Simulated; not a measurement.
# CH6S2Si: the cost of one run

Computed with an electronic-structure code, driven from Python. Level of theory: r2SCAN+D3(BJ)/def2-SVPD.

## (1) The structure

Bond lengths: C1–Si2 1.789 Å, Si2–S3 2.125 Å, S3–S4 1.982 Å, C1–H5 1.081 Å, C1–H6 1.151 Å, C1–H7 1.106 Å, Si2–H8 1.442 Å, Si2–H9 1.454 Å, S4–H10 1.369 Å. Angles: C1–Si2–S3 108.6°, C1–Si2–H8 112.8°, C1–Si2–H9 109.6°, S3–Si2–H8 108.6°, S3–Si2–H9 107.8°, H8–Si2–H9 109.2°, Si2–C1–H5 115.5°, Si2–C1–H6 112.6°, Si2–C1–H7 114.1°, H5–C1–H6 103.5°, H5–C1–H7 106.5°, H6–C1–H7 103.4°, Si2–S3–S4 102.1°, S3–S4–H10 101.7°.

The script holds or builds the structure itself.

## (2) Script

Contents of ip_ch6s2si.py:

```python
'''Removing and adding an electron on CH6S2Si at fixed geometry.'''

import dft as az

BASIS = 'def2-SVPD'
XC = 'r2scan'
DISPERSION = 'd3bj'


def single_point(molecule, charge=0, unpaired=0):
    calc = molecule.calculation().basis(gaussian=BASIS).functional(XC, dispersion=DISPERSION)
    if charge:
        calc = calc.charge(charge)
    if unpaired:
        calc = calc.spin('collinear', total=unpaired)
    return calc.run().report['free_energy_ev']

GEOMETRY = '''
C    -0.25790    1.32640   -0.47560
Si    0.29010   -0.35680   -0.73750
S     1.41910   -0.97380    0.95350
S     0.01700   -1.17380    2.34030
H     0.52810    2.05870   -0.35470
H    -0.87140    1.73430   -1.35950
H    -0.93860    1.45080    0.38670
H    -0.80400   -1.27810   -0.92210
H     1.16280   -0.41110   -1.89890
H    -0.46200   -2.42770    2.07070
'''

ch6s2si = az.Crystal.molecule()
for line in GEOMETRY.strip().splitlines():
    symbol, *xyz = line.split()
    ch6s2si = ch6s2si.atom(symbol, [float(v) for v in xyz])

# delta-SCF style differences, no relaxation
parent = single_point(ch6s2si, 0, 0)
cation = single_point(ch6s2si, 1, 1)
print(f'E(N)   = {parent:.5f} eV')
print(f'E(N-1) = {cation:.5f} eV  (1 unpaired)')
print(f'vertical ionisation energy {cation - parent:.3f} eV')
anion = single_point(ch6s2si, -1, 1)
print(f'E(N+1) = {anion:.5f} eV  (1 unpaired)')
print(f'vertical electron affinity {parent - anion:.3f} eV' + ('' if anion < parent else ' (unbound in this basis)'))
print(f'fundamental gap IP - EA = {cation + anion - 2 * parent:.3f} eV')
```

## (3) The input behind the calls

The package turns the script's settings into the engine's input (first run):

```yaml
crystal:
  periodic: [false, false, false]
  atoms:
    - { symbol: C, position_ang: [-0.2579, 1.3264, -0.4756] }
    - { symbol: Si, position_ang: [0.2901, -0.3568, -0.7375] }
    - { symbol: S, position_ang: [1.4191, -0.9738, 0.9535] }
    - { symbol: S, position_ang: [0.017, -1.1738, 2.3403] }
    - { symbol: H, position_ang: [0.5281, 2.0587, -0.3547] }
    - { symbol: H, position_ang: [-0.8714, 1.7343, -1.3595] }
    - { symbol: H, position_ang: [-0.9386, 1.4508, 0.3867] }
    - { symbol: H, position_ang: [-0.804, -1.2781, -0.9221] }
    - { symbol: H, position_ang: [1.1628, -0.4111, -1.8989] }
    - { symbol: H, position_ang: [-0.462, -2.4277, 2.0707] }
basis:
  gaussian:
    orbitals: def2-SVPD
hamiltonian:
  xc: r2scan
  dispersion: d3bj
```

## (4) Running it

Started as:

```console
$ python ip_ch6s2si.py
```

What time and memory should one allow on 1 thread of Arm Neoverse V2, shared host?

About 77 s, with a peak of 0.42 GiB.
